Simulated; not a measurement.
# Cd3InO: one candidate of a structure search, part 2 of 2

Aim: relax a trial structure of Cd3InO and see where it ends.

DFT PBE, scalar-relativistic, plane waves, PAW.

## 5. Full relaxation

The end of the coarse run is made exact in the group found at a tolerance of 0.06 Å and reduced to its primitive cell.

File input.yaml:

```yaml
crystal:
  lattice:
    - [5.4592623606, 0.0, 0.0]
    - [0.0, 5.4592623606, 0.0]
    - [0.0, 0.0, 5.4592623606]
  atoms:
    - { symbol: Cd, position: [0.0, 0.5, 0.5] }
    - { symbol: Cd, position: [0.5, 0.0, 0.5] }
    - { symbol: Cd, position: [0.5, 0.5, 0.0] }
    - { symbol: In, position: [0.5, 0.5, 0.5] }
    - { symbol: O, position: [0.0, 0.0, 0.0], spin: 1.34 }
basis:
  ecutwfc: 420
kpoints:
  mp_grid: { grid: [8, 8, 8] }
hamiltonian:
  xc: pbe
scf:
  occupations: { method: gaussian, width: 0.1 }
output:
  forces: true
  stress: true
  eigenvalues: true
  populations: true
magnetization:
  spin_polarized: true
relax:
  adjacent_minimum: "off"
  f_tol: 0.01
  max_steps: 80
  cell: { stress_tol: 0.05 }
```

The run is started by

```bash
dft run input.yaml --threads 1 --pin off --max-ram 2560MiB --backend cpu --events-out ev --progress --plain --runs-dir out
```

Output, cut to the lines that bear on the results:

```text
Warning: RAYON_NUM_THREADS=1 ignored (pool sized by the plan → 1); use --threads N
[...]
Pseudopotentials: kind: paw
Pseudopotential: Cd, paw, valence charge 20, recommended cutoff 420 eV (normal), Cd.paw
Pseudopotential: In, paw, valence charge 13, recommended cutoff 420 eV (normal), In.paw
Pseudopotential: O, paw, valence charge 6, recommended cutoff 420 eV (normal), O.paw
Functional definition: PBE
[...]
Crystal: 5 atoms, lattice volume = 162.705 Å³
Basis set: ecut = 420 eV, 3191 PW (Γ), exchange–correlation on 80×80×80 points (8 copies of the dense FFT grid, shifted against one another)
Bands: 49, of which v1, the nominal top of the filled ones, is band 40 counted from 1 (39 counted from 0)
Symmetry: 48 space group operations
Space group: Pm-3m (ITA 221), of the structure as read, at distance tolerance 5.5e-5 Å
[...]
        0.000000       0.033275       0.000000
        0.000000       0.000000       0.033275
  P = ⅓ Tr σ = 0.0333 GPa (0.333 kbar)
--- Band table (eV; the first three rows and the last of 70) ---
[...]
--- Relaxed structure (1 steps of the walk, 1 accepted, 1 SCFs on fresh bases) ---
  F+E_penalty+E_count = -30923.06312488 eV   max|allowed force component| = 1.027e-28 eV/Å   (the final SCF, on the basis selected at the relaxed cell)
  cell:  # Å, volume = 162.7054 Å³
    - [5.4592623606, 0.0, 0.0]
    - [0.0, 5.4592623606, 0.0]
    - [0.0, 0.0, 5.4592623606]
  atoms:
    - { symbol: Cd, position: [0.0, 0.5, 0.5] }
    - { symbol: Cd, position: [0.5, 0.0, 0.5] }
    - { symbol: Cd, position: [0.5, 0.5, 0.0] }
    - { symbol: In, position: [0.5, 0.5, 0.5] }
    - { symbol: O, position: [0.0, 0.0, 0.0] }
--- Löwdin populations: 5 sites ---
  site symbol       q [e]    m [muB]
     0     Cd     18.9813    -0.0210
     1     Cd     18.9813    -0.0210
     2     Cd     18.9813    -0.0210
     3     In     15.0424     0.0590
     4      O      6.6717     1.2026
  spilling = 0.004331 (of n_electrons = 79.000000)
```

Wall time 91 s (1 thread of Arm Neoverse V2, shared host); peak memory 0.68 GiB.

The steps of the relaxation:

| step | energy from step 1 (eV/cell) | largest force component (eV/Å) | pressure (GPa) | volume (Å³) |
| --- | --- | --- | --- | --- |
| 1 | 0.0000 | 0.0000 | 0.03 | 162.71 |
| 2 | 0.0000 | 0.0000 | 0.03 | 162.71 |

Step 1 is the start. Step 2 repeats the geometry before it on a plane-wave basis chosen anew for that cell, so its energy need not be comparable with the rows above.

|  | before | after | change |
| --- | --- | --- | --- |
| a (Å) | 5.459 | 5.459 | 0.0 % |
| b (Å) | 5.459 | 5.459 | 0.0 % |
| c (Å) | 5.459 | 5.459 | 0.0 % |
| volume (Å³/atom) | 32.54 | 32.54 | 0.0 % |
| shortest distance (Å) | 2.730 | 2.730 | 0.0 % |
| space group (0.01 Å) | Pm-3m | Pm-3m | same |

Forces and stress were held to the start's 48 operations: a distortion of lower symmetry was not tested.

Site by site:

| atom | moment in the atom's sphere (μB) | Löwdin electrons |
| --- | --- | --- |
| Cd1 | -0.01 | 18.98 |
| Cd2 | -0.01 | 18.98 |
| Cd3 | -0.01 | 18.98 |
| In4 | 0.01 | 15.04 |
| O5 | 1.18 | 6.67 |

The Löwdin counts miss 0.34 of the 79 electrons, which the atomic orbitals do not span, so they are no charges.

## 6. Variant: mp_grid.grid [10, 10, 10]

input.yaml: that of step 5 with these lines changed.

```diff
@@ -14,3 +14,3 @@
 kpoints:
-  mp_grid: { grid: [8, 8, 8] }
+  mp_grid: { grid: [10, 10, 10] }
 hamiltonian:
@@ -21,11 +21,5 @@
   forces: true
+  eigenvalues: true
   stress: true
-  eigenvalues: true
-  populations: true
 magnetization:
   spin_polarized: true
-relax:
-  adjacent_minimum: "off"
-  f_tol: 0.01
-  max_steps: 80
-  cell: { stress_tol: 0.05 }
```

The run is started by

```bash
dft run input.yaml --threads 1 --pin off --max-ram 2560MiB --backend cpu --events-out ev --progress --plain --runs-dir out
```

Output:

```text
Warning: RAYON_NUM_THREADS=1 ignored (pool sized by the plan → 1); use --threads N
[... 10 set-up lines as earlier in the session ...]
Crystal: 5 atoms, lattice volume = 162.705 Å³
Basis set: ecut = 420 eV, 3191 PW (Γ), exchange–correlation on 80×80×80 points (8 copies of the dense FFT grid, shifted against one another)
Bands: 49, of which v1, the nominal top of the filled ones, is band 40 counted from 1 (39 counted from 0)
[... 2 set-up lines as earlier in the session ...]
Magnetic group: BNS 221.92 (UNI 1594), of the structure as read, at distance tolerance 5.5e-5 Å
k-points: 56 of 1000
[... 7 set-up lines as earlier in the session ...]
Starting moments: Σ|m| = 1.34 μB on 1 of 5 sites
[... 2 set-up lines as earlier in the session ...]
SCF iter   1: F=—  HF=-30928.331751 eV  |F-HF|=—  |Δ(HF+E_count)|=         —  Δρ=7.71e-2 (↑5.22e-2 ↓7.71e-2)  dr2=4.83e1  dr2_m=2.85e-1  M=2.401 μB ∫|m|=2.401 μB  β_m=1.00  ethr=3.10e-3  ⟨swp⟩=8.7  Hψ=22313  notcnv=0  defer=2
preconditioner: auto → none  [metal: Δε(μ)=0.027 eV  Ē_g=13.089 eV  σ=0.100 eV  W_gap=0.15  n_scr=32 (ndim 8)  ℏωp=21.6 eV  f_vac=0.208  D(μ)=2.05/eV (n_scr^D=6)  sad-step TF]
SCF iter   2: F=—  HF=-30923.330466 eV  |F-HF|=—  |Δ(HF+E_count)|=    5.00e0  Δρ=2.31e-2 (↑1.46e-2 ↓2.31e-2)  dr2=1.87e0  dr2_m=2.07e-1  M=1.218 μB ∫|m|=1.451 μB  β_m=0.30  ethr=3.10e-3  ⟨swp⟩=3.6  Hψ=11028  notcnv=0  defer=363
SCF iter   3: F=—  HF=-30922.969166 eV  |F-HF|=—  |Δ(HF+E_count)|=   3.61e-1  Δρ=1.83e-2 (↑8.17e-3 ↓1.83e-2)  dr2=4.72e-1  dr2_m=1.90e-1  M=1.091 μB ∫|m|=1.342 μB  β_m=0.30  ethr=2.37e-3  ⟨swp⟩=2.9  Hψ=8034  notcnv=0  defer=375
SCF iter   4: F=—  HF=-30922.983905 eV  |F-HF|=—  |Δ(HF+E_count)|=   1.47e-2  Δρ=7.85e-3 (↑7.85e-3 ↓5.98e-3)  dr2=2.56e-2  dr2_m=6.45e-2  M=1.146 μB ∫|m|=1.438 μB  β_m=0.30  ethr=5.97e-4  ⟨swp⟩=2.2  Hψ=9494  notcnv=0  defer=351
SCF iter   5: F=—  HF=-30923.031509 eV  |F-HF|=—  |Δ(HF+E_count)|=   4.76e-2  Δρ=7.66e-3 (↑4.87e-3 ↓7.66e-3)  dr2=3.03e-2  dr2_m=5.70e-2  M=1.086 μB ∫|m|=1.360 μB  β_m=0.30  ethr=3.24e-5  ⟨swp⟩=2.0  Hψ=8372  notcnv=0  defer=351
SCF iter   6: F=—  HF=-30923.053540 eV  |F-HF|=—  |Δ(HF+E_count)|=   2.20e-2  Δρ=4.61e-3 (↑4.61e-3 ↓1.62e-3)  dr2=2.60e-2  dr2_m=1.31e-2  M=1.142 μB ∫|m|=1.432 μB  β_m=1.00  ethr=3.24e-5  ⟨swp⟩=2.0  Hψ=8152  notcnv=0  defer=351
SCF iter   7: F=—  HF=-30923.073787 eV  |F-HF|=—  |Δ(HF+E_count)|=   2.02e-2  Δρ=4.25e-3 (↑7.71e-4 ↓4.25e-3)  dr2=4.35e-2  dr2_m=9.17e-3  M=1.053 μB ∫|m|=1.325 μB  β_m=0.30  ethr=3.24e-5  ⟨swp⟩=2.0  Hψ=7245  notcnv=0  defer=353
SCF iter   8: F=—  HF=-30923.077699 eV  |F-HF|=—  |Δ(HF+E_count)|=   3.91e-3  Δρ=4.76e-3 (↑3.42e-4 ↓4.76e-3)  dr2=8.14e-2  dr2_m=8.21e-3  M=1.037 μB ∫|m|=1.295 μB  β_m=0.30  ethr=3.24e-5  ⟨swp⟩=1.0  Hψ=5286  notcnv=0  defer=353
Mixer restart at iter 8: flushing history
spin-set hold released at iteration 8 (site moments contracting): the magnetisation degrees of freedom join the quasi-Newton model from the next iteration; the mixer history was flushed
SCF iter   9: F=—  HF=-30923.114461 eV  |F-HF|=—  |Δ(HF+E_count)|=   3.68e-2  Δρ=1.07e-2 (↑3.38e-3 ↓1.07e-2)  dr2=5.42e-1  dr2_m=2.12e-2  M=1.256 μB ∫|m|=1.549 μB  β_m=0.18  ethr=3.24e-5  ⟨swp⟩=2.1  Hψ=8466  notcnv=0  defer=353  recentre
SCF iter  10: F=—  HF=-30923.072111 eV  |F-HF|=—  |Δ(HF+E_count)|=   4.23e-2  Δρ=6.15e-4 (↑5.71e-4 ↓6.15e-4)  dr2=4.29e-4  dr2_m=4.99e-4  M=1.087 μB ∫|m|=1.363 μB  β_m=0.34  ethr=3.24e-5  ⟨swp⟩=2.0  Hψ=9485  notcnv=0  defer=353
SCF iter  11: F=—  HF=-30923.072288 eV  |F-HF|=—  |Δ(HF+E_count)|=   1.77e-4  Δρ=8.83e-4 (↑2.22e-4 ↓8.83e-4)  dr2=1.96e-3  dr2_m=4.38e-4  M=1.081 μB ∫|m|=1.353 μB  β_m=0.34  ethr=5.43e-7  ⟨swp⟩=2.0  Hψ=8191  notcnv=0  defer=353
SCF iter  12: F=—  HF=-30923.072211 eV  |F-HF|=—  |Δ(HF+E_count)|=   7.66e-5  Δρ=3.17e-4 (↑6.89e-5 ↓3.17e-4)  dr2=2.23e-4  dr2_m=5.16e-5  M=1.087 μB ∫|m|=1.358 μB  β_m=0.48  ethr=5.43e-7  ⟨swp⟩=1.9  Hψ=5482  notcnv=0  defer=353
SCF iter  13: F=—  HF=-30923.072195 eV  |F-HF|=—  |Δ(HF+E_count)|=   1.60e-5  Δρ=1.18e-4 (↑2.87e-5 ↓1.18e-4)  dr2=2.30e-5  dr2_m=7.75e-6  M=1.088 μB ∫|m|=1.360 μB  β_m=0.64  ethr=2.83e-7  ⟨swp⟩=1.5  Hψ=5361  notcnv=0  defer=353
SCF iter  14: F=—  HF=-30923.072208 eV  |F-HF|=—  |Δ(HF+E_count)|=   1.24e-5  Δρ=2.02e-5 (↑1.06e-5 ↓2.02e-5)  dr2=2.01e-6  dr2_m=1.52e-7  M=1.090 μB ∫|m|=1.360 μB  β_m=0.66  ethr=2.91e-8  ⟨swp⟩=2.0  Hψ=6891  notcnv=0  defer=353
SCF iter  15: F=—  HF=-30923.072207 eV  |F-HF|=—  |Δ(HF+E_count)|=   2.17e-7  Δρ=8.96e-6 (↑2.92e-6 ↓8.96e-6)  dr2=3.39e-7  dr2_m=3.07e-8  M=1.090 μB ∫|m|=1.360 μB  β_m=0.60  ethr=2.54e-9  ⟨swp⟩=2.7  Hψ=8451  notcnv=0  defer=353
SCF iter  16: F=-30923.072207 eV  HF=-30923.072207 eV  |F-HF|=1.27e-8  |Δ(HF+E_count)|=   3.96e-8  Δρ=2.25e-6 (↑8.11e-7 ↓2.25e-6)  dr2=1.74e-8  dr2_m=2.34e-9  M=1.089 μB ∫|m|=1.360 μB  ethr=1.27e-10  ⟨swp⟩=11.0  Hψ=21028  notcnv=0
SCF 1 converged in 16 iterations: F = -30923.072207 eV  dr2 = 1.74e-8
SCF converged after 16 iterations
Magnetization: 1.0895 μB (40.0447 up, 38.9553 down)
Absolute magnetization: 1.3652 μB (∫|ρ↑−ρ↓|, with the PAW one-centre terms)
Spin contamination: 0.0993 ħ² per cell (⟨S²⟩ above its minimum at these occupations)
Per-site moments (μB) at R_I (Å): [(-0.005640536609851045, 1.1259728618737501), (-0.005640536609851272, 1.1259728618737501), (-0.005640536609851206, 1.1259728618737501), (0.009763384838370482, 1.1259728618737501), (1.1776215644710828, 1.592366092125905)]
Free energy (F): -30923.072207 eV
Harris-Foulkes:  -30923.072207 eV  (|F-HF|=1.27e-8)
Internal energy: -30923.029764 eV  (E = F + TS)
E sigma→0 (E₀):  -30923.050986 eV
Entropy (-TS):   -0.042443 eV (-8.489 meV/atom)
Fermi energy:    5.592002 eV
--- Per-component energies (eV) ---
  E_band       = -1782.432485
  E_kinetic    = 1925.153618
  E_local      = -14526.689771  (includes V_loc(G=0)·N_el)
  E_nonlocal   = 511.858952
  E_hartree    = 6557.889246
  E_xc         = -815.037933
  E_vxc        = -852.135253  (∫ρ·V_xc dr)
  E_paw        = -16559.549243  (= ΣΔE_a)
  E_vpaw       = -1956.397383  (= ΣTr[D̂ρ^β])
  E_aug_tail   = 0.002329  (compensation charges beyond the density's cutoff)
  E_ewald      = -8016.656963
  E_smearing   = -0.042443  (= −TS)
  E_closure    = 0.000000  (closes the sum)
  Σ components = -30923.072207   (vs F -30923.072207, Δ=0.00e0)
--- Forces (eV/Å), atoms counted from 1 ---
  atom   1  Cd     0.00000000     0.00000000     0.00000000
  atom   2  Cd    -0.00000000    -0.00000000     0.00000000
  atom   3  Cd     0.00000000     0.00000000     0.00000000
  atom   4  In     0.00000000    -0.00000000     0.00000000
  atom   5  O     -0.00000000     0.00000000    -0.00000000
  max |Σ_I F_I| component: 3.28e-28 eV/Å
--- Stress (GPa, compression-positive) ---
        0.050419       0.000000       0.000000
        0.000000       0.050419      -0.000000
        0.000000       0.000000       0.050419
  P = ⅓ Tr σ = 0.0504 GPa (0.504 kbar)
--- Band table (eV; the first three rows and the last of 112) ---
  k-point 0 ↑: bands = ["-97.0209", "-97.0209", "-97.0209", "-58.0996", "-58.0996", "-58.0996", "-58.0684", "-58.0684", "-58.0684", "-58.0683", "-58.0683", "-58.0683", "-10.7268", "-9.1050", "-9.1050", "-8.8939", "-8.8939", "-8.8939", "-3.9844", "-3.0118", "-3.0118", "-3.0118", "-2.8757", "-2.8757", "-2.7800", "-2.7800", "-2.7800", "-2.7799", "-2.7799", "-2.7514", "-2.7514", "-2.7514", "-2.7034", "-0.7020", "3.7537", "3.7537", "3.7537", "4.8433", "4.8433", "4.8433", "5.1420", "5.1420", "7.3919", "10.7259", "10.7259", "10.7259", "11.2481", "11.2481", "11.2481"]
  k-point 1 ↑: bands = ["-97.0209", "-97.0209", "-97.0209", "-58.0996", "-58.0996", "-58.0996", "-58.0684", "-58.0684", "-58.0684", "-58.0683", "-58.0683", "-58.0683", "-10.7267", "-9.1050", "-9.0977", "-8.8938", "-8.8927", "-8.8927", "-3.9624", "-3.0111", "-3.0086", "-3.0086", "-2.8758", "-2.8718", "-2.8040", "-2.7808", "-2.7806", "-2.7806", "-2.7799", "-2.7611", "-2.7611", "-2.7514", "-2.7067", "-0.6890", "3.5887", "3.7713", "3.7713", "4.3173", "4.8618", "4.8618", "5.1576", "5.7595", "7.6305", "10.5321", "10.5718", "10.5718", "11.0663", "11.1509", "11.1509"]
  k-point 2 ↑: bands = ["-97.0209", "-97.0209", "-97.0209", "-58.0997", "-58.0996", "-58.0996", "-58.0684", "-58.0684", "-58.0684", "-58.0683", "-58.0683", "-58.0683", "-10.7263", "-9.1049", "-9.0785", "-8.8938", "-8.8898", "-8.8898", "-3.8984", "-3.0093", "-2.9988", "-2.9988", "-2.8896", "-2.8606", "-2.8600", "-2.7919", "-2.7919", "-2.7828", "-2.7799", "-2.7780", "-2.7780", "-2.7514", "-2.7163", "-0.6517", "3.0587", "3.8168", "3.8168", "4.0601", "4.9141", "4.9141", "5.2002", "6.2920", "8.3721", "10.1206", "10.1524", "10.1524", "10.6699", "11.0678", "11.0678"]
  k-point 55 ↓: bands = ["-97.0207", "-97.0207", "-97.0207", "-58.0990", "-58.0976", "-58.0976", "-58.0699", "-58.0699", "-58.0699", "-58.0691", "-58.0691", "-58.0691", "-8.9820", "-8.9820", "-8.8987", "-8.8676", "-8.8676", "-8.8676", "-3.2572", "-3.2572", "-3.2572", "-2.9446", "-2.9446", "-2.9446", "-2.9288", "-2.9288", "-2.9288", "-2.8725", "-2.7608", "-2.7608", "-2.7387", "-2.7387", "-2.7387", "-0.2302", "2.6757", "2.6757", "2.6757", "4.9918", "4.9918", "4.9918", "7.5209", "7.5209", "7.5209", "11.9152", "12.3436", "12.3436", "13.1843", "13.1843", "13.1843"]
```

Wall time 80 s (1 thread of Arm Neoverse V2, shared host); peak memory 0.81 GiB.

| run | ending | energy change | pressure (GPa) | gap (eV) | abs. moment (μB) | force (eV/Å) | cycles | time |
| --- | --- | --- | --- | --- | --- | --- | --- | --- |
| step 5 | converged | 0 | 0.0 | 0.00 | 1.37 | 0.00 | - | 91 s |
| variant | converged | -1.8 meV/atom | 0.1 | 0.00 | 1.37 | 0.00 | 16 | 80 s |

Changing the k-point mesh moves the energy by -1.8 meV/atom. The energy is not variational in the mesh, so the sign tells nothing.

## 7. What came out

What follows sums up all 2 parts. Changes of volume or cell count from the first structure of part 1.

| quantity | value |
| --- | --- |
| symmetry at the end (tolerance 0.05 Å) | space group Pm-3m (No. 221) |
| conventional cell | a = 5.459 Å, b = 5.459 Å, c = 5.459 Å, α = 90.00°, β = 90.00°, γ = 90.00° |
| volume | 32.54 Å³/atom |
| energy over the elements (uncorrected; H, N, O, F and Cl as molecules) | +0.63 eV/atom |
| gap on the mesh | none (metal) |
| total moment | 1.09 μB/cell |

In words: The space group Pm-3m (No. 221) is kept, and the volume per atom grows by 31.3 % from the first guess. With a positive formation energy it can't be a ground state. No finished test with a distortion of lower symmetry is shown, so the end may be a saddle point. Other magnetic orders were not searched.
